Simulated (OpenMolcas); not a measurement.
# GaH2O (SMILES [O][GaH2]): levels of theory compared

Wanted: a comparison of 6 runs (UHF/3-21G, UB3LYP/6-31G*, UPBE0/def2-SVP, UTPSS/6-311G**, ROMP2/6-31G) of GaH2O. 

The calculation is run with OpenMolcas 26.06.

6 further runs of the same task are left out: 6 set aside as unsound or not needed.

**1. The molecule**

GaH2O: 4 atoms, total charge 0, spin state doublet. SMILES: `[O][GaH2]`. The shape is that of a PBE0-D4/def2-TZVP optimisation.

Bond lengths: O1–Ga2 1.794 Å, Ga2–H3 1.556 Å, Ga2–H4 1.556 Å. Angles: O1–Ga2–H3 114.9°, O1–Ga2–H4 114.9°, H3–Ga2–H4 130.2°.

**2. Energy and gradient at UHF/3-21G (run 1)**

Contents of run.input:

```
* GaH2O Hartree-Fock
&GATEWAY
BasLib = $CurrDir
Coord
4
angstrom
O       -0.885700      -0.494600       1.322100
Ga       0.078800       0.019500      -0.100900
H       -0.675200      -0.040800      -1.460300
H        1.537600       0.455600       0.218700
Basis = 3-21G
Group = NoSym
&SEWARD
&SCF
UHF
Spin = 2
Thresholds = 1e-10 1e-07 1e-07 1e-05
PrOrbitals = 1 2
&ALASKA
```

The basis set 3-21G is read from a file made from the Basis Set Exchange's data (not shown).

Run with:

```
$ export MOLCAS_MEM=1860
$ pymolcas run.input > run.log
```

Standard output:

```text
--- Start Module: gateway ---
[...]
--- Stop Module: gateway /rc=_RC_ALL_IS_WELL_ ---
[...]
      Basis functions           35
[...]
--- Start Module: scf ---
[...]
       Convergence after  26 Iterations
[...]
::    Total SCF energy                              -1989.4170395803
[...]
      Total spin, S                                     0.5037006771
[...]
      Total electronic charge=   41.000000
      Total            charge=   -0.000000
[...]
      Dipole Moment (debye):
      Origin of the operator (angstrom)=   -0.0905   -0.0707    0.1489
                   X=  1.1721E+00               Y=  6.2454E-01               Z= -1.7293E+00           Total=  2.1805E+00
      Quadrupole Moment (debye*angstrom):
[...]
--- Stop Module: scf /rc=_RC_ALL_IS_WELL_ ---
[...]
--- Start Module: alaska ---
[...]
 *              Molecular gradients               *
 **************************************************
  Irreducible representation: a
 ------------------------------------------------------------------------------------------
                              X                       Y                       Z
 ------------------------------------------------------------------------------------------
  O1               -4.19180403810948E-03   -2.23234785655535E-03    6.18043308800509E-03
  GA2               7.13725729356085E-03    3.80481578751724E-03   -1.05680518063593E-02
  H3               -8.43314278737850E-05   -4.75945998108934E-04    3.25575892833552E-03
  H4               -2.86112182757403E-03   -1.09652193285203E-03    1.13185978999630E-03
 ------------------------------------------------------------------------------------------
--- Stop Module: alaska /rc=_RC_ALL_IS_WELL_ ---
[...]
```

It took 2.6 s on 1 thread of Arm Neoverse V1, shared host; peak memory 0.37 GiB.

**3. Energy and gradient at UB3LYP/6-31G(d) (spherical functions) (run 2)**

Contents of calc.inp:

```
* GaH2O Kohn-Sham DFT

&GATEWAY
 BasLib=$CurrDir
 BasisSet
 O.6-31Gs....
 O1 -0.885700 -0.494600 1.322100 angstrom
 End of Basis
 BasisSet
 Ga.6-31Gs....
 Ga2 0.078800 0.019500 -0.100900 angstrom
 End of Basis
 BasisSet
 H.6-31Gs....
 H3 -0.675200 -0.040800 -1.460300 angstrom
 H4 1.537600 0.455600 0.218700 angstrom
 End of Basis

&SEWARD
 GridInput
 Grid=UltraFine
 End of Grid

&SCF
 UHF
 Spin=2
 KSDFT=B3LYP
 Thresholds=1e-10 1e-07 1e-07 1e-05
 PrOrbitals=1

&ALASKA
```

The basis set 6-31G* is read from a file made from the Basis Set Exchange's data (not shown).

Run with:

```
$ export MOLCAS_MEM=1860
$ pymolcas calc.inp > calc.log
```

Standard output:

```text
--- Start Module: gateway ---
[...]
--- Stop Module: gateway /rc=_RC_ALL_IS_WELL_ ---
[...]
      Basis functions           50
[...]
--- Start Module: scf ---
[...]
       Convergence after  18 Iterations
[...]
::    Total KS-DFT energy                           -2000.9713917729
[...]
      Total spin, S                                     0.5027342785
[...]
      Total electronic charge=   41.000000
      Total            charge=   -0.000000
[...]
      Dipole Moment (debye):
      Origin of the operator (angstrom)=   -0.0905   -0.0707    0.1489
                   X=  1.0874E+00               Y=  5.7949E-01               Z= -1.6044E+00           Total=  2.0229E+00
      Quadrupole Moment (debye*angstrom):
[...]
--- Stop Module: scf /rc=_RC_ALL_IS_WELL_ ---
[...]
--- Start Module: alaska ---
[...]
 *              Molecular gradients               *
 **************************************************
  Irreducible representation: a
 ------------------------------------------------------------------------------------------
                              X                       Y                       Z
 ------------------------------------------------------------------------------------------
  O1                3.62442493162085E-03    1.93343285168801E-03   -5.35019679874082E-03
  GA2              -2.23065551611334E-03   -1.18741555535262E-03    3.25059839940955E-03
  H3                1.70616821886993E-03    1.64947022050249E-04    2.88128763050821E-03
  H4               -3.09993763438321E-03   -9.10964318389995E-04   -7.81689231186045E-04
 ------------------------------------------------------------------------------------------
--- Stop Module: alaska /rc=_RC_ALL_IS_WELL_ ---
[...]
```

Run time: 16 s. Hardware: 1 thread of Arm Neoverse V1, shared host; peak memory 0.38 GiB.

**4. Energy and forces at UB3LYP/6-31G(d) (Cartesian functions) (run 3)**

Contents of coord.xyz:

```xyz
4

O     -0.885700    -0.494600     1.322100
Ga     0.078800     0.019500    -0.100900
H     -0.675200    -0.040800    -1.460300
H      1.537600     0.455600     0.218700
```

Contents of mol.input:

```
>>> EXPORT MOLCAS_PRINT=2

&GATEWAY
 BasLib = $CurrDir
 Coord = coord.xyz
 Basis = 6-31Gs
 Group = NoSym

&SEWARD
 GridInput
 Grid=UltraFine
 End of Grid

&SCF
 UHF
 Spin = 2
 KSDFT = B3LYP
 Thresholds = 1e-10 1e-07 1e-07 1e-05
 PrOrbitals = 1 2

&ALASKA
```

The basis set 6-31G* is read from a file made from the Basis Set Exchange's data (not shown).

Run with:

```
$ export MOLCAS_MEM=1860
$ pymolcas mol.input > mol.log
```

Standard output:

```text
--- Start Module: gateway ---
[...]
--- Stop Module: gateway /rc=_RC_ALL_IS_WELL_ ---
[...]
      Basis functions           54
[...]
--- Start Module: scf ---
[...]
       Convergence after  25 Iterations
[...]
::    Total KS-DFT energy                           -2000.9785069367
[...]
      Total spin, S                                     0.5027160251
[...]
      Total electronic charge=   41.000000
      Total            charge=   -0.000000
[...]
      Dipole Moment (debye):
      Origin of the operator (angstrom)=   -0.0905   -0.0707    0.1489
                   X=  1.0831E+00               Y=  5.7719E-01               Z= -1.5980E+00           Total=  2.0149E+00
      Quadrupole Moment (debye*angstrom):
[...]
--- Stop Module: scf /rc=_RC_ALL_IS_WELL_ ---
[...]
--- Start Module: alaska ---
[...]
 *              Molecular gradients               *
 **************************************************
  Irreducible representation: a
 ------------------------------------------------------------------------------------------
                              X                       Y                       Z
 ------------------------------------------------------------------------------------------
  O1                2.56015150200639E-03    1.36617272261130E-03   -3.78013119446763E-03
  GA2              -1.55995102619499E-03   -8.30112828913876E-04    2.26189163949542E-03
  H3                1.12055030167424E-03    9.44164864115082E-05    1.99688907019091E-03
  H4               -2.12075077747809E-03   -6.30476380099054E-04   -4.78649515216700E-04
 ------------------------------------------------------------------------------------------
--- Stop Module: alaska /rc=_RC_ALL_IS_WELL_ ---
[...]
```

It took 22 s on 1 thread of Arm Neoverse V1, shared host; peak memory 0.39 GiB.

Runs 4 to 5 aren't shown in full; the table further down has their settings and results.

**5. The energy at ROMP2/6-31G (RICD fitting) (run 6)**

Contents of struct.xyz:

```xyz
4

O     -0.885700    -0.494600     1.322100
Ga     0.078800     0.019500    -0.100900
H     -0.675200    -0.040800    -1.460300
H      1.537600     0.455600     0.218700
```

Contents of calc.input:

```
>>> EXPORT MOLCAS_PRINT=2

&GATEWAY
  Coord = struct.xyz
  Basis = 6-31G
  Group = NoSym
  RICD
  aCD

&SEWARD

&SCF
  UHF
  Spin = 2
  PrOrbitals = 0

&RASSCF
  FileOrb = $Project.UnaOrb
  Spin = 2
  Nactel = 1 0 0
  Inactive = 20
  Ras2 = 1
  OutOrbitals = Canonical
  OrbListing = Nothing

&CASPT2
  IPEA = 0.0
  Frozen = 10
```

Run with:

```
$ export MOLCAS_MEM=1860
$ pymolcas calc.input > calc.log
```

Standard output:

```text
--- Start Module: gateway ---
[...]
--- Stop Module: gateway /rc=_RC_ALL_IS_WELL_ ---
[...]
      Basis functions           42
[...]
       Convergence after  17 Iterations
[...]
::    Total SCF energy                              -1998.8820532515
[...]
      Total spin, S                                     0.5041421948
[...]
--- Start Module: rasscf ---
[...]
      Number of active orbitals                  1
[...]
      Spin quantum number                      0.5
[...]
      Active orbitals                            1
[...]
      Number of CSFs                             1
[...]
      Number of root(s) required                 1
[...]
      Convergence after  8 iterations
[...]
      printout of CI-coefficients larger than  0.05 for root  1
      energy=   -1998.880553
      conf/sym  1     Coeff  Weight
             1  u   1.00000 1.00000
      Natural orbitals and occupation numbers for root  1
      sym 1:   1.000000
      ************************************************************************************************************************
      *                                                    Final results                                                     *
[...]
::    RASSCF root number  1 Total energy:  -1998.88055314
[...]
      Total electronic charge=   41.000000
      Total            charge=   -0.000000
[...]
      Dipole Moment (debye):
      Origin of the operator (angstrom)=   -0.0905   -0.0707    0.1489
                   X=  1.4814E+00               Y=  7.8941E-01               Z= -2.1856E+00           Total=  2.7558E+00
      Quadrupole Moment (debye*angstrom):
[...]
--- Stop Module: rasscf /rc=_RC_ALL_IS_WELL_ ---
--- Start Module: caspt2 ---
[...]
 ###    WARNING: User changed nr of frozen orbitals.                         ###
 ###############################################################################
[...]
      E2 (Variational):          -0.3046700577
      Total energy:           -1999.1852231976
[...]
      Reference weight:           0.92941
[...]
::    CASPT2 Root  1     Total energy:  -1999.18522320
[...]
--- Stop Module: caspt2 /rc=_RC_ALL_IS_WELL_ ---
[...]
```

Wall time 3.6 s (1 thread of Arm Neoverse V1, shared host); peak memory 0.22 GiB.

**6. The series**

| run | level | integration grid | Cartesian functions | energy (Eh) | dipole moment (D) | HOMO energy (eV) | LUMO energy (eV) | wall time |
| --- | --- | --- | --- | --- | --- | --- | --- | --- |
| 1 | UHF/3-21G | – | no | -1989.417040 | 2.18 | -12.05 | 1.36 | 2.6 s |
| 2 | UB3LYP/6-31G* (spherical functions) | UltraFine | no | -2000.971392 | 2.02 | -8.25 | -4.16 | 16 s |
| 3 | UB3LYP/6-31G* (Cartesian functions) | UltraFine | yes | -2000.978507 | 2.01 | -8.24 | -4.15 | 22 s |
| 4 | UPBE0/def2-SVP | UltraFine | no | -2000.559884 | 1.95 | -8.55 | -3.64 | 15 s |
| 5 | UTPSS/6-311G** | UltraFine | no | -2001.194513 | 2.00 | -7.11 | -5.29 | 35 s |
| 6 | ROMP2/6-31G (RICD fitting) | – | no | -1999.185223 | – | – | – | 3.6 s |

**7. Outcome**

| quantity | value |
| --- | --- |
| run 6: total energy | -1999.18522 Eh |

**Reading.** Over runs 1, 2, 3, 4, 5 the dipole moment (its size) runs from 1.95 D (UPBE0/def2-SVP) to 2.18 D (UHF/3-21G). The two ends differ in method and basis. Totals of different functionals can't be ranked against each other. All runs together took 93 s, the longest 35 s.
